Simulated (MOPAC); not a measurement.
**Si3H7O2F (SMILES F[SiH](O[SiH3])O[SiH3]): PM6-D3H4X (COSMO ethanol)**

Wanted: a geometry optimisation of Si3H7O2F. 

Program for the calculation: MOPAC 23.2.5.

4 further runs of the same task are left out: 2 that didn't finish, 2 set aside as unsound or not needed.

### 1 The system as given

Si3H7O2F: 13 atoms, total charge 0, spin state singlet. SMILES: `F[SiH](O[SiH3])O[SiH3]`. The shape comes from a force field and isn't a relaxed structure. This is one conformer, not always the lowest. The run starts from this shape.

Bond lengths: F1–Si2 1.601 Å, Si2–O3 1.619 Å, O3–Si4 1.723 Å, Si2–O5 1.654 Å, O5–Si6 1.656 Å, Si2–H7 1.462 Å, Si4–H8 1.490 Å, Si4–H9 1.408 Å, Si4–H10 1.486 Å, Si6–H11 1.464 Å, Si6–H12 1.465 Å, Si6–H13 1.522 Å. Some angles: F1–Si2–O3 106.2°, F1–Si2–O5 108.5°, O3–Si2–O5 111.6°, Si2–O3–Si4 138.3°, Si2–O5–Si6 137.8°, F1–Si2–H7 112.0°, O3–Si2–H7 108.8°, O5–Si2–H7 109.7°, O3–Si4–H8 106.1°, O3–Si4–H9 110.4°.

### 2 A geometry optimisation at PM6-D3H4X (COSMO ethanol)

mol.xyz reads:

```xyz
13

F     -1.416600    -1.183900    -0.769000
Si    -0.925300    -0.162400     0.361200
O      0.020600    -1.015800     1.359600
Si     1.359300    -2.096200     1.254400
O     -0.091400     1.065100    -0.368700
Si    -0.400500     2.290200    -1.439600
H     -2.043500     0.386900     1.125700
H      0.831200    -3.352000     0.649700
H      2.384300    -1.532000     0.470300
H      1.812000    -2.395000     2.638300
H      0.792900     3.129600    -1.558000
H     -0.724200     1.699800    -2.740200
H     -1.578400     3.130900    -0.968900
```

run.mop reads:

```
PM6-D3H4X EPS=24.9 CYCLES=200 EF GNORM=0.1 AUX(PRECISION=6) T=10M THREADS=1
mol.xyz

F  -1.41660 1 -1.18390 1 -0.76900 1
Si -0.92530 1 -0.16240 1  0.36120 1
O   0.02060 1 -1.01580 1  1.35960 1
Si  1.35930 1 -2.09620 1  1.25440 1
O  -0.09140 1  1.06510 1 -0.36870 1
Si -0.40050 1  2.29020 1 -1.43960 1
H  -2.04350 1  0.38690 1  1.12570 1
H   0.83120 1 -3.35200 1  0.64970 1
H   2.38430 1 -1.53200 1  0.47030 1
H   1.81200 1 -2.39500 1  2.63830 1
H   0.79290 1  3.12960 1 -1.55800 1
H  -0.72420 1  1.69980 1 -2.74020 1
H  -1.57840 1  3.13090 1 -0.96890 1
```

Started as:

```bash
obabel mol.xyz -omop -xk "PM6-D3H4X EPS=24.9 CYCLES=200 EF GNORM=0.1 AUX(PRECISION=6) T=10M THREADS=1" -O run.mop
mopac run.mop
```

run.out:

```text
MOPAC v23.2.5
PM6-D3H4X CALCULATION RESULTS
[...]
 *  GNORM      - EXIT WHEN GRADIENT NORM DROPS BELOW 0.100
[...]
           Empirical Formula: H7 O2 F Si3  =    13 atoms
      MOLECULAR POINT GROUP   :   C1
[...]
 CYCLE:     1 TIME:   0.027 TIME LEFT: 10.00M  GRAD.:    74.891 HEAT: -293.4466
[...]
 CYCLE:    93 TIME:   0.012 TIME LEFT:  9.98M  GRAD.:     0.099 HEAT: -306.7790
[...]
     SCF FIELD WAS ACHIEVED
[...]
          FINAL HEAT OF FORMATION =       -306.77900 KCAL/MOL =   -1283.56335 KJ/MOL
          VAN DER WAALS AREA      =        185.35 SQUARE ANGSTROMS
          DIELECTRIC ENERGY       =         -0.13805 EV
          COSMO AREA              =        185.35 SQUARE ANGSTROMS
          COSMO VOLUME            =        187.00 CUBIC ANGSTROMS
          GRADIENT NORM           =          0.09885          =       0.02741 PER ATOM
          IONIZATION POTENTIAL    =         11.174800 EV
          HOMO LUMO ENERGIES (EV) =        -11.175  0.009
          NO. OF FILLED LEVELS    =         19
          MOLECULAR WEIGHT        =        142.3090         POINT GROUP:  C1
[...]
              NET ATOMIC CHARGES AND DIPOLE CONTRIBUTIONS
  ATOM NO.   TYPE          CHARGE      No. of ELECS.   s-Pop       p-Pop       d-Pop
    1          F          -0.320953        7.3210     1.93095     5.39000
    2         Si           0.509904        3.4901     0.96091     1.15477     1.37441
    3          O          -0.473365        6.4734     1.59700     4.87637
    4         Si           0.386493        3.6135     1.17164     1.66555     0.77631
    5          O          -0.472084        6.4721     1.59659     4.87550
    6         Si           0.386257        3.6137     1.17158     1.66590     0.77626
    7          H           0.075256        0.9247     0.92474
    8          H          -0.016997        1.0170     1.01700
    9          H          -0.013564        1.0136     1.01356
   10          H          -0.014991        1.0150     1.01499
   11          H          -0.011626        1.0116     1.01163
   12          H          -0.021011        1.0210     1.02101
[...]
 DIPOLE           X         Y         Z       TOTAL
 POINT-CHG.     3.004     2.040     1.385     3.886
 HYBRID        -0.650    -0.744    -0.782     1.260
 SUM            2.354     1.296     0.603     2.754
[...]
 * JOB ENDED NORMALLY *
[...]
```

Run time: 1.6 s. Hardware: 1 thread of Arm Neoverse N1, shared host.

Steps, from the record of the run:

| step | energy from the first frame kept (eV) | largest force (eV/Å) |
| --- | --- | --- |
| 0 | 0.0000 | 1.7200 |
| 4 | -0.1917 | 1.0789 |
| 8 | -0.3008 | 0.3756 |
| 12 | -0.4332 | 0.2928 |
| 16 | -0.5087 | 0.1851 |
| 20 | -0.5403 | 0.1207 |
| 24 | -0.5519 | 0.0736 |
| 28 | -0.5559 | 0.0591 |
| 32 | -0.5610 | 0.0756 |
| 36 | -0.5654 | 0.0380 |
| 40 | -0.5673 | 0.0279 |
| 44 | -0.5698 | 0.0295 |
| 48 | -0.5727 | 0.0454 |
| 52 | -0.5759 | 0.0224 |
| 56 | -0.5765 | 0.0433 |
| 60 | -0.5775 | 0.0333 |
| 64 | -0.5780 | 0.0115 |
| 68 | -0.5781 | 0.0075 |
| 72 | -0.5781 | 0.0051 |
| 76 | -0.5781 | 0.0029 |
| 80 | -0.5781 | 0.0038 |
| 84 | -0.5781 | 0.0051 |
| 88 | -0.5781 | 0.0092 |
| 92 | -0.5781 | 0.0027 |

After the run. Bond lengths: F1–Si2 1.585 Å, Si2–O3 1.602 Å, O3–Si4 1.695 Å, Si2–O5 1.602 Å, O5–Si6 1.694 Å, Si2–H7 1.417 Å, Si4–H8 1.467 Å, Si4–H9 1.467 Å, Si4–H10 1.467 Å, Si6–H11 1.467 Å, Si6–H12 1.467 Å, Si6–H13 1.467 Å. Some angles: F1–Si2–O3 107.7°, F1–Si2–O5 107.5°, O3–Si2–O5 116.8°, Si2–O3–Si4 174.6°, Si2–O5–Si6 174.9°, F1–Si2–H7 108.0°, O3–Si2–H7 108.0°, O5–Si2–H7 108.5°, O3–Si4–H8 107.3°, O3–Si4–H9 107.1°.

### 3 Summary of results

At PM6-D3H4X (COSMO ethanol):

| quantity | value |
| --- | --- |
| dipole moment | 2.75 D |
| HOMO energy | -11.18 eV |
| LUMO energy | 0.01 eV |
| HOMO–LUMO gap | 11.18 eV |
| heat of formation | -306.8 kcal/mol |

What this shows: At the final geometry: Bond lengths: F1–Si2 1.585 Å, Si2–O3 1.602 Å, O3–Si4 1.695 Å, Si2–O5 1.602 Å, O5–Si6 1.694 Å, Si2–H7 1.417 Å, Si4–H8 1.467 Å, Si4–H9 1.467 Å, Si4–H10 1.467 Å, Si6–H11 1.467 Å, Si6–H12 1.467 Å, Si6–H13 1.467 Å. Some angles: F1–Si2–O3 107.7°, F1–Si2–O5 107.5°, O3–Si2–O5 116.8°, Si2–O3–Si4 174.6°, Si2–O5–Si6 174.9°, F1–Si2–H7 108.0°, O3–Si2–H7 108.0°, O5–Si2–H7 108.5°, O3–Si4–H8 107.3°, O3–Si4–H9 107.1°. The optimisation took 92 steps and changed the energy by -0.578 eV.
